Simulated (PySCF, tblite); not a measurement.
**C4H12B2F3N: geometry, infrared bands and NMR shifts**

Wanted: the infrared bands and NMR shifts of C4H12B2F3N (`CC(C)(CB(F)F)[B@@H-]([NH3+])F`), by calculation.

The runs use tblite 0.8.0 and PySCF 2.14.0, with density-fitted response routines of our own; the level of theory stands in each step. All values are computed, except where a source is named. Atoms count from 0, in the outputs and in this text.

## Step 1: The starting structure

22 atoms, charge 0, multiplicity 1; geometry from: force field or distance geometry start.

Bonds of the start (Å): C0–C1 1.53, C1–C2 1.53, C1–C3 1.49, C3–B4 1.59, B4–F5 1.44, B4–F6 1.47, C1–B7 1.59, B7–N8 1.51, B7–F9 1.46, C0–H10 1.08, C0–H11 1.11, C0–H12 1.14, C2–H13 1.11, C2–H14 1.11, C2–H15 1.09, C3–H16 1.11, C3–H17 1.12, B7–H18 1.20, N8–H19 1.03, N8–H20 1.05, N8–H21 1.04.

## Step 2: Geometry optimisation with GFN2-xTB

Job settings and geometry (Å):

```
{"job": {"kind": "relax", "xc": "GFN2-xTB", "basis": "xTB"}, "charge": 0, "multiplicity": 1}
C     -0.362800     0.633600     1.526600
C      0.010500     0.517500     0.050900
C      0.347900     1.949500    -0.363400
C     -1.130900     0.110500    -0.815600
B     -1.784600    -1.288000    -0.446500
F     -1.893900    -1.786600     0.904100
F     -2.927900    -1.639400    -1.301100
B      1.368500    -0.272100    -0.173400
N      1.295600    -1.772000     0.011000
F      1.814100    -0.017700    -1.544000
H     -0.100500    -0.240200     2.112600
H      0.065700     1.575200     1.927800
H     -1.490400     0.814200     1.528000
H     -0.529300     2.614400    -0.199400
H      0.566800     1.876400    -1.449300
H      1.248800     2.241200     0.175900
H     -1.920100     0.888200    -0.719300
H     -0.853600     0.095200    -1.899900
H      2.201900     0.208600     0.537000
H      0.692900    -2.278600    -0.658700
H      2.267300    -2.124200    -0.189600
H      1.103400    -2.086400     0.985500
```

Command:

```bash
OMP_NUM_THREADS=1 python probes_run.py task.json out
```

One launch serves the whole session: the jobs run in the order shown.

The log of the run:

```text
step      E/eV     max force
  0    -935.10863    3.859
  1    -935.90928    2.387
  2    -936.25225    2.277
  3    -936.36596    0.886
  4    -936.46913    0.852
  5    -936.50371    0.783
  6    -936.55259    0.517
  7    -936.57958    0.480
  8    -936.59977    0.385
  9    -936.61288    0.286
 10    -936.62320    0.240
 11    -936.63062    0.291
 12    -936.63738    0.210
 13    -936.64480    0.246
 14    -936.65439    0.291
 15    -936.66560    0.306
 16    -936.67624    0.279
 17    -936.68528    0.210
 18    -936.69373    0.269
 19    -936.70233    0.237
 20    -936.71088    0.268
 21    -936.71870    0.185
 22    -936.72597    0.269
 23    -936.73339    0.307
 24    -936.74081    0.262
 25    -936.74700    0.213
 26    -936.75125    0.151
 27    -936.75439    0.176
 28    -936.75735    0.154
 29    -936.76010    0.130
 30    -936.76230    0.113
 31    -936.76391    0.091
 32    -936.76531    0.088
 33    -936.76694    0.107
 34    -936.76884    0.133
 35    -936.77077    0.110
 36    -936.77265    0.129
 37    -936.77464    0.136
 38    -936.77675    0.142
 39    -936.77864    0.117
 40    -936.78025    0.105
 41    -936.78164    0.102
 42    -936.78381    0.133
 43    -936.78647    0.159
 44    -936.78896    0.107
 45    -936.79068    0.090
 46    -936.79227    0.096
 47    -936.79417    0.154
 48    -936.79725    0.150
 49    -936.80016    0.115
 50    -936.80170    0.089
 51    -936.80318    0.085
 52    -936.80470    0.105
 53    -936.80607    0.097
 54    -936.80742    0.111
 55    -936.80846    0.071
 56    -936.80980    0.074
 57    -936.81053    0.098
 58    -936.81199    0.103
 59    -936.81289    0.061
 60    -936.81352    0.040
 61    -936.81388    0.043
 62    -936.81430    0.058
 63    -936.81487    0.071
 64    -936.81548    0.053
 65    -936.81600    0.050
 66    -936.81640    0.041
 67    -936.81680    0.045
 68    -936.81737    0.057
 69    -936.81820    0.064
 70    -936.81921    0.064
 71    -936.82020    0.070
 72    -936.82113    0.074
 73    -936.82201    0.095
 74    -936.82289    0.092
 75    -936.82375    0.079
 76    -936.82481    0.070
 77    -936.82608    0.090
 78    -936.82736    0.090
 79    -936.82836    0.086
 80    -936.82901    0.061
 81    -936.82946    0.064
 82    -936.83001    0.058
 83    -936.83079    0.070
 84    -936.83157    0.048
 85    -936.83208    0.045
 86    -936.83251    0.046
 87    -936.83295    0.052
 88    -936.83344    0.051
 89    -936.83383    0.051
 90    -936.83413    0.034
 91    -936.83435    0.034
 92    -936.83464    0.037
 93    -936.83502    0.033
 94    -936.83536    0.034
 95    -936.83556    0.030
 96    -936.83570    0.027
 97    -936.83586    0.030
 98    -936.83609    0.028
 99    -936.83631    0.029
100    -936.83647    0.033
101    -936.83662    0.031
102    -936.83682    0.029
103    -936.83711    0.045
104    -936.83743    0.046
105    -936.83771    0.035
106    -936.83794    0.037
107    -936.83824    0.037
108    -936.83861    0.041
109    -936.83899    0.042
110    -936.83930    0.038
111    -936.83961    0.038
112    -936.83993    0.046
113    -936.84025    0.038
114    -936.84053    0.041
115    -936.84079    0.037
116    -936.84103    0.041
117    -936.84136    0.042
118    -936.84181    0.050
119    -936.84241    0.050
120    -936.84301    0.062
121    -936.84366    0.057
122    -936.84415    0.085
123    -936.84462    0.066
124    -936.84510    0.053
125    -936.84562    0.054
126    -936.84634    0.057
127    -936.84698    0.090
128    -936.84762    0.062
129    -936.84816    0.072
130    -936.84887    0.046
131    -936.84958    0.058
132    -936.85043    0.058
133    -936.85117    0.068
134    -936.85158    0.074
135    -936.85218    0.071
136    -936.85271    0.078
137    -936.85334    0.042
138    -936.85367    0.038
139    -936.85405    0.045
140    -936.85441    0.040
141    -936.85484    0.046
142    -936.85532    0.048
143    -936.85582    0.044
144    -936.85617    0.082
145    -936.85646    0.056
146    -936.85672    0.039
147    -936.85694    0.027
148    -936.85706    0.028
149    -936.85725    0.026
150    -936.85740    0.024
151    -936.85754    0.021
152    -936.85764    0.018
153    -936.85773    0.013
154    -936.85780    0.016
155    -936.85786    0.018
156    -936.85792    0.019
157    -936.85798    0.015
158    -936.85804    0.015
159    -936.85809    0.016
160    -936.85813    0.015
161    -936.85817    0.013
162    -936.85820    0.011
163    -936.85824    0.012
164    -936.85827    0.016
165    -936.85830    0.021
166    -936.85833    0.019
167    -936.85837    0.011
168    -936.85841    0.012
169    -936.85844    0.011
170    -936.85846    0.010
171    -936.85849    0.011
172    -936.85853    0.018
173    -936.85861    0.025
174    -936.85873    0.033
175    -936.85887    0.031
176    -936.85901    0.026
177    -936.85917    0.024
178    -936.85934    0.026
179    -936.85949    0.026
180    -936.85955    0.023
181    -936.85960    0.029
182    -936.85965    0.016
183    -936.85971    0.021
184    -936.85978    0.038
185    -936.85988    0.039
186    -936.85996    0.026
187    -936.86003    0.018
188    -936.86016    0.019
189    -936.86037    0.029
190    -936.86060    0.033
191    -936.86077    0.026
192    -936.86090    0.031
193    -936.86099    0.043
194    -936.86108    0.018
195    -936.86113    0.016
196    -936.86117    0.013
197    -936.86123    0.016
198    -936.86130    0.021
199    -936.86137    0.027
200    -936.86147    0.025
201    -936.86160    0.027
202    -936.86174    0.022
203    -936.86186    0.020
204    -936.86197    0.018
205    -936.86206    0.016
206    -936.86213    0.024
207    -936.86219    0.021
208    -936.86224    0.014
209    -936.86227    0.014
210    -936.86229    0.014
211    -936.86231    0.013
212    -936.86232    0.010
```

Along the way: (not every step is listed)

```
step  energy from step 0 (eV)  largest force (eV/Å)
   0                   0.0000                3.8587
   1                  -0.8007                2.3874
   2                  -1.1436                2.2769
   3                  -1.2573                0.8864
   4                  -1.3605                0.8518
   5                  -1.3951                0.7831
   6                  -1.4440                0.5167
   7                  -1.4710                0.4798
   8                  -1.4911                0.3854
  27                  -1.6458                0.1758
  46                  -1.6836                0.0958
  65                  -1.7074                0.0500
  84                  -1.7229                0.0480
 103                  -1.7285                0.0446
 122                  -1.7355                0.0845
 141                  -1.7462                0.0457
 160                  -1.7495                0.0154
 179                  -1.7509                0.0262
 198                  -1.7527                0.0215
 207                  -1.7536                0.0206
 208                  -1.7536                0.0141
 209                  -1.7536                0.0144
 210                  -1.7537                0.0140
 211                  -1.7537                0.0128
 212                  -1.7537                0.0099
```

Close pairs (by a distance rule), those that changed most:

```
  bond  before (Å)  after (Å)  change (Å)
 B4–F6       1.470      1.320      -0.150
 B7–N8       1.513      1.654      +0.141
 B4–F5       1.444      1.335      -0.109
 B7–F9       1.463      1.396      -0.067
 C1–B7       1.587      1.652      +0.065
 C1–C3       1.490      1.547      +0.057
C0–H12       1.142      1.090      -0.052
N8–H20       1.053      1.015      -0.037
```

The end geometry stands in the next job.

## Step 3: Harmonic vibrations with GFN2-xTB

Job settings and geometry (Å):

```
{"job": {"kind": "ir", "xc": "GFN2-xTB", "basis": "xTB"}, "charge": 0, "multiplicity": 1}
C     -0.373073     0.484673     1.469348
C      0.000544     0.596143    -0.015683
C      0.295032     2.076513    -0.305727
C     -1.226517     0.206681    -0.872632
B     -1.829124    -1.233543    -0.762429
F     -1.338975    -2.248125    -0.046683
F     -2.937556    -1.575564    -1.393238
B      1.335642    -0.288002    -0.421352
N      1.420870    -1.651862     0.511209
F      1.237249    -0.832362    -1.703372
H     -0.723884    -0.512783     1.725792
H      0.481534     0.731933     2.096861
H     -1.173442     1.184512     1.709470
H     -0.581642     2.697483    -0.121746
H      0.599602     2.203207    -1.341117
H      1.104477     2.429116     0.328310
H     -2.034248     0.926331    -0.695384
H     -0.950783     0.350997    -1.922490
H      2.377704     0.270562    -0.273759
H      0.563551    -2.179625     0.366726
H      2.209612    -2.196124     0.175605
H      1.533017    -1.420774     1.491444
```

The log of the run:

```text
mode    cm-1     km/mol
  1      20.4      4.20
  2      52.6      6.31
  3     110.7      3.06
  4     151.7      6.61
  5     171.8      4.02
  6     200.9      7.76
  7     225.7     18.12
  8     243.7      3.16
  9     266.1      6.16
 10     288.6      6.19
 11     296.8      0.35
 12     312.3      5.04
 13     358.3     10.51
 14     380.2      6.73
 15     400.4     11.64
 16     427.6     18.46
 17     477.6     20.58
 18     535.9      7.72
 19     637.0     37.37
 20     694.0     34.63
 21     736.5     62.14
 22     765.4     23.12
 23     802.7     75.32
 24     821.8    108.85
 25     923.7     25.39
 26     963.8     47.16
 27     965.4     31.16
 28     984.4     14.27
 29    1019.5      4.08
 30    1057.9    126.82
 31    1074.8      1.11
 32    1112.8    197.83
 33    1149.3     70.13
 34    1214.5    464.45
 35    1219.0      1.80
 36    1233.2     33.76
 37    1242.0    229.26
 38    1253.1    117.57
 39    1319.7    254.13
 40    1405.1      0.85
 41    1421.5      0.65
 42    1439.7     11.14
 43    1462.8     46.09
 44    1485.4     61.74
 45    1501.8      1.19
 46    1507.8      3.75
 47    1520.0      2.79
 48    1524.0      4.46
 49    2459.7    219.02
 50    2916.1     31.33
 51    2956.6     11.92
 52    2991.7     25.36
 53    2998.6     93.32
 54    3015.4     41.73
 55    3026.7     42.35
 56    3037.3     64.11
 57    3045.4     30.75
 58    3408.2     96.78
 59    3421.9     32.41
 60    3449.8     21.86
```

The strongest bands and the atoms that carry them (share of the mass-weighted mode):

```
cm⁻¹  km/mol                                 atoms
 822   108.8  B7 28 %, H20 14 %, H18 13 %, C3 12 %
1058   126.8                     H18 74 %, B7 12 %
1113   197.8                     H18 52 %, B7 25 %
1214   464.4                      B4 60 %, F5 11 %
1242   229.3  C1 17 %, B4 14 %, H17 14 %, H19 13 %
1253   117.6            C1 35 %, H16 17 %, B4 13 %
1320   254.1  C3 29 %, B4 27 %, H16 19 %, H17 12 %
2460   219.0                              H18 93 %
```

## Step 4: Shielding tensors: PBE0/pcSseg-1

Same as in step 3 but for these lines:

```diff
@@ -1,2 +1,2 @@
-{"job": {"kind": "ir", "xc": "GFN2-xTB", "basis": "xTB"}, "charge": 0, "multiplicity": 1}
+{"job": {"kind": "nmr", "xc": "PBE0", "basis": "pcSseg-1"}, "charge": 0, "multiplicity": 1}
 C     -0.373073     0.484673     1.469348
```

With the program's defaults for keys left out, this is: GIAO PBE0/pcSseg-1 NMR shielding, non-relativistic, gas phase.

The log of the run:

```text
coarse grid: 18280 points
cycle   1  E = -562.9732597413  dE =  9.650e-01  |g| = 8.637e-01  |ddm| = 3.883e+00
cycle   2  E = -562.9007750522  dE =  7.248e-02  |g| = 1.153e+00  |ddm| = 1.772e+00
cycle   3  E = -563.1162956320  dE = -2.155e-01  |g| = 8.579e-02  |ddm| = 1.043e+00
cycle   4  E = -563.1174882834  dE = -1.193e-03  |g| = 3.931e-02  |ddm| = 9.235e-02
cycle   5  E = -563.1177958887  dE = -3.076e-04  |g| = 8.140e-03  |ddm| = 3.854e-02
cycle   6  E = -563.1178091963  dE = -1.331e-05  |g| = 2.623e-03  |ddm| = 9.331e-03
cycle   7  E = -563.1178105553  dE = -1.359e-06  |g| = 5.185e-04  |ddm| = 2.141e-03
final grid: 177520 points
cycle   8  E = -563.1841115533  dE = -1.290e-04  |g| = 1.068e-02  |ddm| = 4.814e-02
cycle   9  E = -563.1841040852  dE =  7.468e-06  |g| = 1.215e-02  |ddm| = 1.969e-02
cycle  10  E = -563.1841373494  dE = -3.326e-05  |g| = 7.622e-04  |ddm| = 1.042e-02
cycle  11  E = -563.1841374578  dE = -1.084e-07  |g| = 3.380e-04  |ddm| = 9.934e-04
cycle  12  E = -563.1841374801  dE = -2.229e-08  |g| = 9.338e-05  |ddm| = 2.898e-04
cycle  13  E = -563.1841374815  dE = -1.414e-09  |g| = 2.909e-05  |ddm| = 8.075e-05
cycle  14  E = -563.1841374817  dE = -1.419e-10  |g| = 5.067e-06  |ddm| = 2.307e-05
converged SCF energy = -563.1841374817

GIAO shielding tensors (ppm)
atom      isotropic    diamagn.    paramagn.     s11        s22        s33       span
  0 C      159.671     250.932     -91.262    143.582    150.074    185.356     41.774
  1 C      164.407     247.459     -83.051    160.042    161.512    171.667     11.625
  2 C      151.420     247.340     -95.920    126.970    144.177    183.112     56.141
  3 C      160.050     255.096     -95.046    142.386    149.764    187.999     45.613
  4 B       70.198     192.778    -122.581     35.497     77.764     97.331     61.834
  5 F      249.320     473.472    -224.152     94.346    298.471    355.144    260.798
  6 F      234.233     465.004    -230.772     57.098    290.245    355.354    298.256
  7 B       99.939     184.394     -84.455     89.926     99.070    110.820     20.893
  8 N      213.874     319.411    -105.538    202.887    214.358    224.377     21.490
  9 F      385.503     472.323     -86.820    328.615    367.115    460.778    132.163
 10 H       31.038      34.415      -3.377     26.943     30.529     35.640      8.697
 11 H       31.016      33.159      -2.143     27.307     28.301     37.440     10.132
 12 H       31.027      32.618      -1.590     27.664     28.509     36.908      9.244
 13 H       31.254      31.676      -0.422     27.574     29.102     37.086      9.512
 14 H       30.393      31.111      -0.718     26.289     28.063     36.828     10.539
 15 H       30.739      31.505      -0.766     26.553     28.112     37.553     11.000
 16 H       31.031      32.656      -1.625     26.482     30.601     36.010      9.529
 17 H       30.002      32.306      -2.304     26.301     28.602     35.104      8.803
 18 H       28.572      31.929      -3.357     26.570     28.083     31.063      4.493
 19 H       26.994      32.254      -5.261     18.688     24.583     37.710     19.022
 20 H       29.033      28.366       0.667     23.323     24.436     39.339     16.016
 21 H       29.100      31.348      -2.248     22.162     27.660     37.479     15.317
```

It took 47 s on 1 thread of Arm Neoverse V2, shared host; peak memory 1.1 GiB.

The references, computed at this level on geometries of the same kind, shield at (ppm): 1H TMS 31.72, 13C TMS 186.9, 19F CFCl3 170.9, 15N NH3 267.7, 11B BF3·OEt2 100.1. Their shielding less the atom's gives the shift. The references are single molecules in the gas phase, so shifts against H2O, NH3, PH3, H3PO4 or CFCl3 are not on the usual liquid scales and can be off by tens of ppm. Atoms listed in one row are averaged.

```
        atoms                                     environment  σ (ppm)  δ (ppm)  δ scaled to CDCl3
           C2                                   methyl carbon    151.4     35.5               32.7
           C0                                   methyl carbon    159.7     27.3               24.7
           C3                             sp3 CH2 bonded to B    160.0     26.9               24.3
           C1        fully substituted sp3 carbon bonded to B    164.4     22.5               20.1
H19, H20, H21  hydrogen on a donor nitrogen of a Lewis adduct    28.38     3.34                  –
          H18           hydrogen on a boron bonded to C, F, N    28.57     3.14                  –
          H17              hydrogen on an sp3 CH2 bonded to B    30.00     1.71               1.72
H13, H14, H15                     hydrogen on a methyl carbon    30.80     0.92               0.97
H10, H11, H12                     hydrogen on a methyl carbon    31.03     0.69               0.76
          H16              hydrogen on an sp3 CH2 bonded to B    31.03     0.69               0.75
           B4                          boron bonded to C, 2 F     70.2     29.9                  –
           B7                      boron bonded to C, F, N, H     99.9      0.1                  –
       F5, F6                            fluorine bonded to B    241.8    -70.8                  –
           F9                            fluorine bonded to B    385.5   -214.6                  –
           N8                donor nitrogen of a Lewis adduct    213.9     53.9                  –
```

The scaled column applies a straight-line fit of computed shieldings to shifts measured in CDCl3, and one for carbons that bear F (root-mean-square error 0.16 ppm for H, 1.9 ppm for C).

Charges from the same density, by scheme (e):

```
 atoms  Mulliken    IAO  Hirshfeld  ESP fit
    C0     -0.21  -0.42      -0.13    -0.50
    C1     -0.67  -0.08      -0.06     0.50
    C2     -0.17  -0.40      -0.12    -0.51
    C3     -0.39  -0.45      -0.16    -0.66
    B4      0.76   0.72       0.32     0.83
F5, F6     -0.30  -0.32      -0.13    -0.34
    B7      0.57   0.21       0.08     0.53
    N8     -0.36  -0.45      -0.10    -0.79
    F9     -0.39  -0.42      -0.20    -0.42
```

Mayer bond orders: C0–C1 1.01, C1–C2 1.05, C1–C3 0.98, C3–B4 1.03, B4–F5 1.00, B4–F6 1.15, C1–B7 0.81, B7–N8 0.58, B7–F9 0.95.

## Step 5: What came out

| quantity | value |
| --- | --- |
| strongest single infrared mode (GFN2-xTB) | 1214 cm⁻¹, 464 km/mol |
| zero-point energy (GFN2-xTB) | 108.8 kcal/mol |
| 13C shifts against TMS (PBE0/pcSseg-1) | 35.5, 27.3, 26.9, 22.5 ppm |
| 1H shifts against TMS (PBE0/pcSseg-1, means over atoms taken as alike) | 3.34, 3.14, 1.71, 0.92, 0.69, 0.69 ppm |
| 11B shifts against BF3·OEt2 (PBE0/pcSseg-1) | 29.9, 0.1 ppm |
| 19F shifts against CFCl3 (PBE0/pcSseg-1, means over atoms taken as alike) | -70.8, -214.6 ppm |
| 15N shifts against NH3 (PBE0/pcSseg-1) | 53.9 ppm |

What this shows: The optimisation took 212 steps and gained 1.754 eV; among the close pairs (by a distance rule), B4–F6 changed most, from 1.470 to 1.320 Å. All 60 modes are real, so the xTB geometry is a minimum. The strongest single mode, at 1214 cm⁻¹, moves mainly B4. Unscaled tight-binding wavenumbers are off by several per cent, some by more. Its intensities can rank the bands wrongly. At PBE0/pcSseg-1: Shielding is most anisotropic at F5, F6 (span 280 ppm, paramagnetic term -227 ppm).
